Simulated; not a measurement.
# SrNi2As2: relaxation and properties, part 3 of 4

Aim: for SrNi2As2, relax cell and atoms and see whether it has a gap, which orbitals make up the states near it and how charge is shared.

DFT r2SCAN, scalar-relativistic, plane waves, PAW. Earlier steps stand in the parts before.

**4. Full relaxation**

The input, input.yaml:

```yaml
crystal:
  lattice:
    - [-2.0555511861, 2.0555511861, 5.3479647383]
    - [2.0555511861, -2.0555511861, 5.3479647383]
    - [2.0555511861, 2.0555511861, -5.3479647383]
  atoms:
    - { symbol: Sr, position: [0.0, 0.0, 0.0] }
    - { symbol: Ni, position: [0.25, 0.75, 0.5] }
    - { symbol: Ni, position: [0.75, 0.25, 0.5] }
    - { symbol: As, position: [0.6441948813, 0.6441948813, 0.0] }
    - { symbol: As, position: [0.3558051187, 0.3558051187, 0.0] }
basis:
  ecutwfc: 500
kpoints:
  mp_grid: { grid: [12, 12, 12] }
hamiltonian:
  xc: r2scan
scf:
  occupations: { method: gaussian, width: 0.1 }
output:
  forces: true
  stress: true
  eigenvalues: true
  write_density: true
  write_potential: true
  elf: true
  volumetric_format: npy
relax:
  adjacent_minimum: "off"
  f_tol: 0.005
  max_steps: 80
  cell: { stress_tol: 0.05 }
```

Started as:

```sh
$ dft run input.yaml --threads 2 --pin off --max-ram 5120MiB --backend cpu --events-out ev --progress --plain --runs-dir out
```

Output:

```text
Warning: RAYON_NUM_THREADS=2 ignored (pool sized by the plan → 2); use --threads N
Engine: dft, x86_64-unknown-linux-gnu
Pseudopotentials: kind: paw
Pseudopotential: Sr, paw, valence charge 10, recommended cutoff 500 eV (meta_gga), Sr.paw
Pseudopotential: Ni, paw, valence charge 18, recommended cutoff 500 eV (meta_gga), Ni.paw
Pseudopotential: As, paw, valence charge 15, recommended cutoff 500 eV (meta_gga), As.paw
Functional definition: r2SCAN
  parameter k0 = 0.174
  parameter k1 = 0.065
  parameter a1 = 4.9479
  exchange = r2scan_x(k0 = k0, k1 = k1, a1 = a1)
  correlation = r2scan_c
Crystal: 5 atoms, lattice volume = 90.387 Å³
Basis set: ecut = 500 eV, 2315 PW (Γ), exchange–correlation on 180×180×180 points (64 copies of the dense FFT grid, shifted against one another)
Bands: 46, of which v1, the nominal top of the filled ones, is band 38 counted from 1 (37 counted from 0)
Symmetry: 16 space group operations
Space group: I4/mmm (ITA 139), of the structure as read, at distance tolerance 4.5e-5 Å
k-points: 163 of 1728
Non-local potential: Sr, projectors of the file, l = 0: 3, l = 1: 2, l = 2: 2
Non-local potential: Ni, projectors of the file, l = 0: 3, l = 1: 2, l = 2: 3, l = 3: 1
Non-local potential: As, projectors of the file, l = 0: 2, l = 1: 2, l = 2: 3, l = 3: 1
PAW form: soft (Blöchl's): semilocal exchange-correlation on the pseudo side does not see the compensation charge
PAW frozen core: Sr, regenerated for the run's functional (the file was generated under x = pbe(κ = 0.804, μ = 0.2195149727645171), c = pbe(β = 0.06672455060314922))
PAW frozen core: Ni, regenerated for the run's functional (the file was generated under x = pbe(κ = 0.804, μ = 0.2195149727645171), c = pbe(β = 0.06672455060314922))
PAW frozen core: As, regenerated for the run's functional (the file was generated under x = pbe(κ = 0.804, μ = 0.2195149727645171), c = pbe(β = 0.06672455060314922))
PAW one-centre angular grid: Sr, 302 points (default); XC on 160 Gauss nodes
PAW one-centre angular grid: Ni, 590 points (default); XC on 160 Gauss nodes
PAW one-centre angular grid: As, 590 points (default); XC on 160 Gauss nodes
Initial density: superposition of atomic densities (neutral atoms: chi_scale 0, normalization atom), corrected by the library's trained network
Initial wavefunctions: pseudopotential atomic-orbital guess
Functional: x = r2scan, c = r2scan; τ floored in thin density (d = 2e-4 eV/Å³)
SCF iter   1: F=—  HF=-24978.378804 eV  |F-HF|=—  |Δ(HF+E_count)|=         —  Δρ=2.69e-2  dr2=6.22e-1  dr2_τ=1.04e-1  ethr=1.77e-3  ⟨swp⟩=7.5  Hψ=31730  notcnv=0  defer=90
preconditioner: auto → Kerker (q_TF=auto, 2.651 Å⁻¹)  [metal: Δε(μ)=0.012 eV  Ē_g=10.006 eV  σ=0.100 eV  W_gap=0.07  n_scr=32 (ndim 8)  ℏωp=24.1 eV  f_vac=0.002  D(μ)=2.65/eV (n_scr^D=14)]
SCF iter   2: F=—  HF=-24978.577566 eV  |F-HF|=—  |Δ(HF+E_count)|=   1.99e-1  Δρ=2.69e-2  dr2=4.14e-1  dr2_τ=3.77e-3  ethr=8.19e-4  ⟨swp⟩=3.0  Hψ=12496  notcnv=0  defer=421
SCF iter   3: F=—  HF=-24978.522366 eV  |F-HF|=—  |Δ(HF+E_count)|=   5.52e-2  Δρ=7.61e-3  dr2=6.79e-2  dr2_τ=2.31e-4  ethr=5.45e-4  ⟨swp⟩=2.2  Hψ=9902  notcnv=0  defer=421
SCF iter   4: F=—  HF=-24978.513206 eV  |F-HF|=—  |Δ(HF+E_count)|=   9.16e-3  Δρ=2.03e-3  dr2=8.07e-3  dr2_τ=9.36e-5  ethr=8.93e-5  ⟨swp⟩=1.0  Hψ=8808  notcnv=0  defer=420
SCF iter   5: F=—  HF=-24978.512046 eV  |F-HF|=—  |Δ(HF+E_count)|=   1.16e-3  Δρ=1.70e-3  dr2=3.02e-3  dr2_τ=3.45e-5  ethr=1.06e-5  ⟨swp⟩=2.1  Hψ=9299  notcnv=0  defer=420
SCF iter   6: F=—  HF=-24978.511515 eV  |F-HF|=—  |Δ(HF+E_count)|=   5.31e-4  Δρ=8.15e-4  dr2=5.37e-4  dr2_τ=3.29e-6  ethr=3.97e-6  ⟨swp⟩=2.0  Hψ=9785  notcnv=0  defer=420
SCF iter   7: F=—  HF=-24978.511514 eV  |F-HF|=—  |Δ(HF+E_count)|=   8.58e-7  Δρ=2.62e-4  dr2=5.83e-5  dr2_τ=3.48e-7  ethr=7.07e-7  ⟨swp⟩=1.4  Hψ=7249  notcnv=0  defer=420
SCF iter   8: F=—  HF=-24978.511566 eV  |F-HF|=—  |Δ(HF+E_count)|=   5.17e-5  Δρ=1.31e-4  dr2=9.46e-6  dr2_τ=2.68e-8  ethr=7.68e-8  ⟨swp⟩=2.5  Hψ=13189  notcnv=0  defer=421
SCF iter   9: F=—  HF=-24978.511566 eV  |F-HF|=—  |Δ(HF+E_count)|=   1.40e-7  Δρ=4.15e-5  dr2=1.04e-6  dr2_τ=1.29e-8  ethr=1.25e-8  ⟨swp⟩=2.6  Hψ=10736  notcnv=0  defer=421
SCF iter  10: F=—  HF=-24978.511566 eV  |F-HF|=—  |Δ(HF+E_count)|=   3.25e-8  Δρ=1.07e-5  dr2=1.62e-7  dr2_τ=5.78e-10  ethr=1.37e-9  ⟨swp⟩=2.0  Hψ=10089  notcnv=0  defer=421
SCF iter  11: F=-24978.511566 eV  HF=-24978.511566 eV  |F-HF|=5.44e-9  |Δ(HF+E_count)|=   1.18e-8  Δρ=3.13e-6  dr2=8.09e-9  dr2_τ=9.17e-11  ethr=1.32e-10  ⟨swp⟩=15.6  Hψ=58588  notcnv=0
SCF 1 converged in 11 iterations: F = -24978.511566 eV  dr2 = 8.09e-9
relax step   1: F+E_penalty+E_count = -24978.51156610 eV  Δ(F+E_penalty+E_count) = +0.000e0 eV  max|allowed force component| = 2.475e-2 eV/Å  Δτ_max = 0.0000 Å  P = -0.106 GPa  Ω = 90.387 Å³  (11 SCF iters, dr2 threshold 1.00e-7 eV, accepted)
Crystal: 5 atoms, lattice volume = 90.560 Å³
Initial density: handed on by an earlier stage of this run
Initial wavefunctions: those handed on with the density
iter 1 solved again at ethr=2.59e-6 eV; its pass at ethr=3.10e-3 eV (dr2=1.97e-3 eV) is discarded
SCF iter   1: F=—  HF=-24978.511751 eV  |F-HF|=—  |Δ(HF+E_count)|=         —  Δρ=1.34e-3  dr2=2.04e-3  dr2_τ=7.98e-4  ethr=2.59e-6  ⟨swp⟩=2.9  Hψ=32282  notcnv=0
preconditioner: auto → Kerker (q_TF=auto, 2.650 Å⁻¹)  [metal: Δε(μ)=0.003 eV  Ē_g=9.860 eV  σ=0.100 eV  W_gap=0.02  n_scr=32 (ndim 8)  ℏωp=24.1 eV  f_vac=0.005  D(μ)=3.22/eV (n_scr^D=32)]
SCF iter   2: F=—  HF=-24978.512885 eV  |F-HF|=—  |Δ(HF+E_count)|=   1.13e-3  Δρ=1.51e-3  dr2=1.21e-3  dr2_τ=8.75e-6  ethr=2.59e-6  ⟨swp⟩=2.0  Hψ=9886  notcnv=0
SCF iter   3: F=—  HF=-24978.512722 eV  |F-HF|=—  |Δ(HF+E_count)|=   1.64e-4  Δρ=3.32e-4  dr2=2.02e-4  dr2_τ=9.24e-7  ethr=1.59e-6  ⟨swp⟩=2.0  Hψ=9230  notcnv=0
SCF iter   4: F=—  HF=-24978.512754 eV  |F-HF|=—  |Δ(HF+E_count)|=   3.19e-5  Δρ=2.04e-4  dr2=3.88e-5  dr2_τ=2.83e-7  ethr=2.66e-7  ⟨swp⟩=2.0  Hψ=9374  notcnv=0
SCF iter   5: F=—  HF=-24978.512746 eV  |F-HF|=—  |Δ(HF+E_count)|=   7.21e-6  Δρ=7.95e-5  dr2=5.91e-6  dr2_τ=7.95e-8  ethr=5.10e-8  ⟨swp⟩=2.0  Hψ=9890  notcnv=0
SCF iter   6: F=—  HF=-24978.512746 eV  |F-HF|=—  |Δ(HF+E_count)|=   6.76e-7  Δρ=3.64e-5  dr2=1.23e-6  dr2_τ=8.95e-9  ethr=7.78e-9  ⟨swp⟩=2.0  Hψ=12907  notcnv=0
SCF iter   7: F=—  HF=-24978.512746 eV  |F-HF|=—  |Δ(HF+E_count)|=   1.49e-7  Δρ=3.59e-5  dr2=1.06e-6  dr2_τ=4.20e-9  ethr=1.62e-9  ⟨swp⟩=2.0  Hψ=9654  notcnv=0
SCF iter   8: F=-24978.512746 eV  HF=-24978.512746 eV  |F-HF|=7.62e-9  |Δ(HF+E_count)|=   5.47e-8  Δρ=3.41e-6  dr2=1.52e-8  dr2_τ=9.64e-10  ethr=3.06e-10  ⟨swp⟩=8.2  Hψ=56922  notcnv=0
SCF 2 converged in 8 iterations: F = -24978.512746 eV  dr2 = 1.52e-8
relax step   2: F+E_penalty+E_count = -24978.51274583 eV  Δ(F+E_penalty+E_count) = -1.180e-3 eV  max|allowed force component| = 1.609e-2 eV/Å  Δτ_max = 0.0032 Å  P = -0.088 GPa  Ω = 90.560 Å³  energy of the carried Pulay correction = -8.040e-5 eV  (8 SCF iters, dr2 threshold 2.33e-7 eV, accepted)
Crystal: 5 atoms, lattice volume = 90.812 Å³
iter 1 solved again at ethr=1.55e-5 eV; its pass at ethr=3.10e-3 eV (dr2=1.18e-2 eV) is discarded
SCF iter   1: F=—  HF=-24978.509350 eV  |F-HF|=—  |Δ(HF+E_count)|=         —  Δρ=3.22e-3  dr2=1.14e-2  dr2_τ=4.16e-3  ethr=1.55e-5  ⟨swp⟩=2.0  Hψ=37923  notcnv=0
preconditioner: auto → Kerker (q_TF=auto, 2.649 Å⁻¹)  [metal: Δε(μ)=0.011 eV  Ē_g=9.853 eV  σ=0.100 eV  W_gap=0.06  n_scr=32 (ndim 8)  ℏωp=24.0 eV  f_vac=0.005  D(μ)=3.50/eV (n_scr^D=32)]
SCF iter   2: F=—  HF=-24978.515208 eV  |F-HF|=—  |Δ(HF+E_count)|=   5.86e-3  Δρ=3.64e-3  dr2=7.11e-3  dr2_τ=4.82e-5  ethr=1.50e-5  ⟨swp⟩=2.0  Hψ=10675  notcnv=0
SCF iter   3: F=—  HF=-24978.514263 eV  |F-HF|=—  |Δ(HF+E_count)|=   9.45e-4  Δρ=7.28e-4  dr2=1.01e-3  dr2_τ=4.66e-6  ethr=9.36e-6  ⟨swp⟩=2.0  Hψ=9393  notcnv=0
SCF iter   4: F=—  HF=-24978.514130 eV  |F-HF|=—  |Δ(HF+E_count)|=   1.33e-4  Δρ=3.50e-4  dr2=1.61e-4  dr2_τ=1.34e-6  ethr=1.33e-6  ⟨swp⟩=2.0  Hψ=9374  notcnv=0
SCF iter   5: F=—  HF=-24978.514110 eV  |F-HF|=—  |Δ(HF+E_count)|=   2.02e-5  Δρ=2.66e-4  dr2=5.59e-5  dr2_τ=4.49e-7  ethr=2.11e-7  ⟨swp⟩=2.0  Hψ=9927  notcnv=0
SCF iter   6: F=—  HF=-24978.514159 eV  |F-HF|=—  |Δ(HF+E_count)|=   4.93e-5  Δρ=1.11e-4  dr2=1.06e-5  dr2_τ=5.12e-8  ethr=7.35e-8  ⟨swp⟩=2.1  Hψ=9775  notcnv=0
SCF iter   7: F=—  HF=-24978.514161 eV  |F-HF|=—  |Δ(HF+E_count)|=   1.14e-6  Δρ=9.35e-5  dr2=6.66e-6  dr2_τ=2.96e-8  ethr=1.40e-8  ⟨swp⟩=2.4  Hψ=12576  notcnv=0
SCF iter   8: F=—  HF=-24978.514160 eV  |F-HF|=—  |Δ(HF+E_count)|=   5.61e-7  Δρ=1.65e-5  dr2=1.95e-7  dr2_τ=2.90e-9  ethr=8.77e-9  ⟨swp⟩=2.2  Hψ=9543  notcnv=0
SCF iter   9: F=-24978.514160 eV  HF=-24978.514160 eV  |F-HF|=1.29e-8  |Δ(HF+E_count)|=   9.01e-9  Δρ=5.16e-6  dr2=2.82e-8  dr2_τ=2.91e-10  ethr=1.76e-10  ⟨swp⟩=9.7  Hψ=55275  notcnv=0
SCF 3 converged in 9 iterations: F = -24978.514160 eV  dr2 = 2.82e-8
relax step   3: F+E_penalty+E_count = -24978.51416001 eV  Δ(F+E_penalty+E_count) = -1.414e-3 eV  max|allowed force component| = 3.572e-3 eV/Å  Δτ_max = 0.0052 Å  P = +0.073 GPa  Ω = 90.812 Å³  energy of the carried Pulay correction = -1.968e-4 eV  (9 SCF iters, dr2 threshold 1.34e-7 eV, accepted)
[... 14 lines left out ...]
relax step   4: F+E_penalty+E_count = -24978.51387662 eV  Δ(F+E_penalty+E_count) = +2.834e-4 eV  max|allowed force component| = 1.166e-2 eV/Å  Δτ_max = 0.0077 Å  P = -0.184 GPa  Ω = 91.384 Å³  energy of the carried Pulay correction = -4.603e-4 eV  (9 SCF iters, dr2 threshold 4.09e-8 eV, rejected (line search))
[... 17 lines left out ...]
relax step   5: F+E_penalty+E_count = -24978.51423311 eV  Δ(F+E_penalty+E_count) = -7.309e-5 eV  max|allowed force component| = 5.626e-3 eV/Å  Δτ_max = 0.0019 Å  P = +0.003 GPa  Ω = 90.999 Å³  energy of the carried Pulay correction = -2.829e-4 eV  (12 SCF iters, accepted)
[... 13 lines left out ...]
relax step   6: F+E_penalty+E_count = -24978.51419198 eV  Δ(F+E_penalty+E_count) = +4.113e-5 eV  max|allowed force component| = 1.461e-2 eV/Å  Δτ_max = 0.0033 Å  P = +0.047 GPa  Ω = 91.098 Å³  energy of the carried Pulay correction = -3.285e-4 eV  (9 SCF iters, dr2 threshold 1.98e-9 eV, accepted)
[... 10 lines left out ...]
relax step   7: F+E_penalty+E_count = -24978.51422048 eV  Δ(F+E_penalty+E_count) = -2.850e-5 eV  max|allowed force component| = 1.451e-4 eV/Å  Δτ_max = 0.0017 Å  P = -0.000 GPa  Ω = 91.088 Å³  energy of the carried Pulay correction = -3.241e-4 eV  (6 SCF iters, dr2 threshold 1.33e-8 eV, accepted)
Basis set: ecut = 500 eV, 2347 PW (Γ), exchange–correlation on 192×192×192 points (64 copies of the dense FFT grid, shifted against one another)
Initial wavefunctions: pseudopotential atomic-orbital guess (no wavefunctions were taken with the density)
iter 1 solved again at ethr=7.04e-6 eV; its pass at ethr=3.10e-3 eV (dr2=5.35e-3 eV) is discarded
SCF iter   1: F=—  HF=-24978.514503 eV  |F-HF|=—  |Δ(HF+E_count)|=         —  Δρ=9.50e-5  dr2=5.53e-7  dr2_τ=1.46e-6  ethr=7.04e-6  ⟨swp⟩=2.5  Hψ=47371  notcnv=0
eigensolver tolerance schedule: the retry pair's looser diagonalisation over-reported the residual by 9669.22 of it (diagonalisation noise at an unbounded share of the residual, at the tolerance the schedule requests for it); recorded, not acted on — ethr = c·dr2/N_el stays at c = 1.0e-1
SCF iter   2: F=—  HF=-24978.514613 eV  |F-HF|=—  |Δ(HF+E_count)|=   1.09e-4  Δρ=5.51e-5  dr2=6.42e-7  dr2_τ=6.46e-7  ethr=7.28e-10  ⟨swp⟩=4.0  Hψ=21721  notcnv=0
SCF iter   3: F=—  HF=-24978.514627 eV  |F-HF|=—  |Δ(HF+E_count)|=   1.40e-5  Δρ=3.26e-5  dr2=5.52e-7  dr2_τ=4.78e-8  ethr=7.28e-10  ⟨swp⟩=2.0  Hψ=9852  notcnv=0
SCF iter   4: F=—  HF=-24978.514628 eV  |F-HF|=—  |Δ(HF+E_count)|=   9.78e-7  Δρ=8.28e-6  dr2=3.87e-8  dr2_τ=1.02e-8  ethr=7.27e-10  ⟨swp⟩=2.0  Hψ=9411  notcnv=0
SCF iter   5: F=—  HF=-24978.514628 eV  |F-HF|=—  |Δ(HF+E_count)|=   1.10e-8  Δρ=3.26e-6  dr2=6.21e-9  dr2_τ=8.22e-10  ethr=5.09e-11  ⟨swp⟩=2.0  Hψ=9598  notcnv=0
SCF iter   6: F=—  HF=-24978.514628 eV  |F-HF|=—  |Δ(HF+E_count)|=   1.66e-8  Δρ=1.83e-6  dr2=2.88e-9  dr2_τ=4.96e-11  ethr=8.18e-12  ⟨swp⟩=2.4  Hψ=12357  notcnv=0
SCF iter   7: F=—  HF=-24978.514628 eV  |F-HF|=—  |Δ(HF+E_count)|=  1.82e-10  Δρ=3.41e-7  dr2=1.87e-10  dr2_τ=8.68e-12  ethr=3.79e-12  ⟨swp⟩=2.0  Hψ=11929  notcnv=0
SCF iter   8: F=-24978.514628 eV  HF=-24978.514628 eV  |F-HF|=1.82e-11  |Δ(HF+E_count)|=  9.09e-11  Δρ=1.72e-7  dr2=4.28e-11  dr2_τ=1.49e-12  ethr=1.00e-12  ⟨swp⟩=7.1  Hψ=39683  notcnv=0
SCF 8 converged in 8 iterations: F = -24978.514628 eV  dr2 = 4.28e-11
relax step   8: F+E_penalty+E_count = -24978.51462790 eV  Δ(F+E_penalty+E_count) = -4.074e-4 eV  max|allowed force component| = 1.773e-4 eV/Å  Δτ_max = 0.0000 Å  P = +0.002 GPa  Ω = 91.088 Å³  stress off target by 1.20e-2 GPa  SCF on the basis re-selected at this cell (its energy is not comparable with the rows above)  (8 SCF iters)
basis re-selected at this cell: Δ(F+E_penalty+E_count) = -4.074e-4 eV, ΔP = +0.003 GPa vs the last step (what re-selecting the basis moved, of the pressure what is left beyond the Pulay correction that the steps carried, after the strain that the cell walked since its last selection, with what the two solves' SCF thresholds leave and, on support functions, any second-order correction that the steps lacked; it is no measure of the basis error at this ecutwfc). The dense FFT grid was sized anew with the basis: this SCF ran on 48×48×48 points, the steps before it on 45×45×45, so part of this shift can come from that change (see relax.cell in the input reference). This SCF's stress stands 1.20e-2 GPa from its target on what of the cell is left free (relax.cell.stress_tol is 5.00e-2 GPa) and its largest allowed force component is 1.77e-4 eV/Å (relax.f_tol is 5.00e-3 eV/Å): within both
SCF converged after 8 iterations
Free energy (F): -24978.514628 eV
Harris-Foulkes:  -24978.514628 eV  (|F-HF|=1.82e-11)
Internal energy: -24978.497330 eV  (E = F + TS)
E sigma→0 (E₀):  -24978.505979 eV
Entropy (-TS):   -0.017298 eV (-3.460 meV/atom)
Fermi energy:    12.741422 eV
--- Per-component energies (eV) ---
  E_band       = -1283.105271
  E_kinetic    = 1023.827904
  E_local      = -14298.913742  (includes V_loc(G=0)·N_el)
  E_nonlocal   = 154.110764
  E_hartree    = 6564.556563
  E_xc         = -470.786709
  E_vxc        = -582.219936  (∫ρ·V_xc dr)
  E_paw        = -9711.451317  (= ΣΔE_a)
  E_vpaw       = -744.721393  (= ΣTr[D̂ρ^β])
  E_aug_tail   = 0.000457  (compensation charges beyond the density's cutoff)
  E_vtau       = 35.697720  (kinetic-family band-sum trace: ∫τ·v_τ [+ j·A + Jᵃ·Aᵃ] dr)
  E_ewald      = -8236.180260
  E_core_change = -3.660989  (= ΣΔE_core)
  E_smearing   = -0.017298  (= −TS)
  E_closure    = -0.000000  (closes the sum)
  Σ components = -24978.514628   (vs F -24978.514628, Δ=0.00e0)
--- Forces (eV/Å), atoms counted from 1 ---
  atom   1  Sr    -0.00000000     0.00000000     0.00000000
  atom   2  Ni    -0.00000000    -0.00000000    -0.00000000
  atom   3  Ni     0.00000000    -0.00000000     0.00000000
  atom   4  As    -0.00000000     0.00000000    -0.00017727
  atom   5  As     0.00000000     0.00000000     0.00017727
  max |Σ_I F_I| component: 5.85e-18 eV/Å
--- Stress (GPa, compression-positive) ---
       -0.002373      -0.000000      -0.000000
       -0.000000      -0.002373      -0.000000
       -0.000000      -0.000000       0.012037
  P = ⅓ Tr σ = 0.0024 GPa (0.024 kbar)
--- Band table (eV; the first three rows and the last of 163) ---
  k-point 0: bands = ["-94.0969", "-94.0939", "-53.0628", "-53.0628", "-53.0414", "-53.0414", "-53.0186", "-53.0143", "-23.9562", "-23.7173", "-23.7109", "-23.7109", "-23.7103", "-23.7103", "-23.7082", "-23.6750", "-23.6737", "-23.6620", "-23.6590", "-5.4130", "-5.3488", "-5.3488", "-0.7078", "1.6984", "6.8863", "8.8764", "8.8764", "9.0974", "9.2094", "9.2094", "9.7442", "10.9243", "11.1931", "11.2538", "11.4558", "11.4558", "11.7314", "13.7550", "14.1370", "14.1370", "15.7449", "15.9363", "15.9988", "17.9004", "17.9423", "18.4382"]
  k-point 1: bands = ["-94.0968", "-94.0940", "-53.0629", "-53.0612", "-53.0430", "-53.0412", "-53.0184", "-53.0145", "-23.9552", "-23.7173", "-23.7110", "-23.7108", "-23.7104", "-23.7102", "-23.7081", "-23.6748", "-23.6736", "-23.6619", "-23.6591", "-5.4070", "-5.3698", "-5.3602", "-0.6014", "1.6740", "6.9792", "8.6944", "8.8894", "8.9459", "9.1408", "9.2551", "9.8010", "10.9044", "11.1871", "11.1977", "11.2792", "11.3922", "11.8672", "13.2255", "13.6578", "14.8753", "15.6684", "16.4440", "16.5086", "17.8026", "18.1998", "18.4084"]
  k-point 2: bands = ["-94.0965", "-94.0943", "-53.0634", "-53.0569", "-53.0473", "-53.0409", "-53.0180", "-53.0148", "-23.9524", "-23.7174", "-23.7111", "-23.7108", "-23.7108", "-23.7099", "-23.7079", "-23.6743", "-23.6734", "-23.6614", "-23.6594", "-5.4192", "-5.3917", "-5.3911", "-0.3120", "1.6171", "7.1477", "8.3229", "8.3537", "8.9262", "9.2560", "9.3600", "9.9179", "10.8560", "11.0643", "11.0960", "11.1354", "11.2315", "11.9639", "12.7160", "13.0492", "15.5155", "15.9489", "16.8370", "17.2346", "17.8250", "18.1810", "18.5614"]
  k-point 162: bands = ["-94.0969", "-94.0939", "-53.0628", "-53.0628", "-53.0413", "-53.0413", "-53.0186", "-53.0143", "-23.9562", "-23.7181", "-23.7133", "-23.7133", "-23.7079", "-23.7079", "-23.7070", "-23.6753", "-23.6734", "-23.6617", "-23.6592", "-5.4611", "-5.3493", "-5.3493", "-0.0465", "0.7637", "7.6235", "8.8736", "8.8736", "9.0961", "9.1404", "9.1404", "9.7518", "10.6769", "11.2564", "11.5746", "11.5746", "11.7313", "12.6419", "12.9108", "13.9326", "14.6393", "14.6393", "15.1064", "17.8890", "18.0161", "18.1689", "18.3077"]
--- Relaxed structure (7 steps of the walk, 6 accepted, 1 SCFs on fresh bases) ---
  F+E_penalty+E_count = -24978.51462790 eV   max|allowed force component| = 1.773e-4 eV/Å   (the final SCF, on the basis selected at the relaxed cell)
  cell:  # Å, volume = 91.0882 Å³
    - [-2.041134931386112, 2.041134931386112, 5.465860425774012]
    - [2.041134931386112, -2.041134931386112, 5.465860425774012]
    - [2.041134931386112, 2.041134931386112, -5.465860425774012]
  atoms:
    - { symbol: Sr, position: [2.027317354433699e-20, 2.0273173544337122e-20, 2.190831300250157e-34] }
    - { symbol: Ni, position: [0.25000000000000006, 0.7499999999999999, 0.49999999999999994] }
    - { symbol: Ni, position: [0.7499999999999999, 0.25000000000000006, 0.49999999999999994] }
    - { symbol: As, position: [0.645303468451299, 0.645303468451299, -5.804470449551436e-35] }
    - { symbol: As, position: [0.3546965315487008, 0.3546965315487008, -5.574260714623128e-35] }
```

Hardware: 2 threads of Intel Xeon at 2.50GHz (Skylake/Cascade Lake), shared host; peak memory 1.4 GiB.

The steps of the relaxation:

```csv
step,energy from step 1 (eV/cell),largest force component (eV/Å),pressure (GPa),volume (Å³)
1,0.0000,0.0247,-0.11,90.39
2,-0.0012,0.0161,-0.09,90.56
3,-0.0026,0.0036,0.07,90.81
4,-0.0023,0.0117,-0.18,91.38
5,-0.0027,0.0056,0.00,91.00
6,-0.0026,0.0146,0.05,91.10
7,-0.0027,0.0001,0.00,91.09
8,-0.0031,0.0002,0.00,91.09
```

Step 1 is the start. Step 8 repeats the geometry before it on a plane-wave basis chosen anew for that cell, so its energy need not be comparable with the rows above. Step 4 was tried and not accepted.

Lengths and angles in the start's conventional setting:

|  | before | after | change |
| --- | --- | --- | --- |
| a (Å) | 4.111 | 4.082 | -0.7 % |
| b (Å) | 4.111 | 4.082 | -0.7 % |
| c (Å) | 10.696 | 10.932 | +2.2 % |
| volume (Å³/atom) | 18.08 | 18.22 | +0.8 % |
| shortest distance (Å) | 2.346 | 2.340 | -0.3 % |
| space group (0.01 Å) | I4/mmm | I4/mmm | same |

The run keeps the 16 symmetry operations of the start, so it could not have lowered the symmetry.

The maps below are laid out on this run's own conventional cell (a, b, c = 4.082, 4.082, 10.932 Å).

Density in a lattice plane of the grid's cell (edges 4.08 and 10.93 Å, at 0.000 of the third edge), which holds Sr and Ni and As.

Ten even steps from '0' (0.04 e/Å³) to '9' (54.41 e/Å³):
```
00000000
00000000
00000000
00001000
00019100
00001000
51000001
10000000
00000000
00000000
00000000
10000000
51000001
00001000
00019100
00001000
00000000
00000000
00000000
00000000
```
Columns run along the first of these edges and rows up along the second, over one cell in 8 and 20 even steps from the bottom left corner. Atoms in the plane (fractional): Sr at (0.00, 0.00), Ni at (0.50, 0.25), Ni at (0.50, 0.75), As at (0.00, 0.65), As at (0.00, 0.35).

ELF in the same plane.

Ten even steps from '0' (0.00) to '9' (0.85):
```
89401049
63022203
00222220
22124212
55248425
46524256
34732374
46752576
77621267
33200023
77621267
46752576
34732374
46524256
55248425
22124212
00222220
63022203
89401049
08800088
```
Columns run along the first of these edges and rows up along the second, over one cell in 8 and 20 even steps from the bottom left corner. Atoms in the plane (fractional): Sr at (0.00, 0.00), Ni at (0.50, 0.25), Ni at (0.50, 0.75), As at (0.00, 0.65), As at (0.00, 0.35).

Both are smooth fields of the valence electrons: close to the nuclei they are not physical.

The highest ELF values outside the cores: 0.69 beside As, off the lines to its neighbours, 1.1 Å from As.

[end of part 3 of 4]
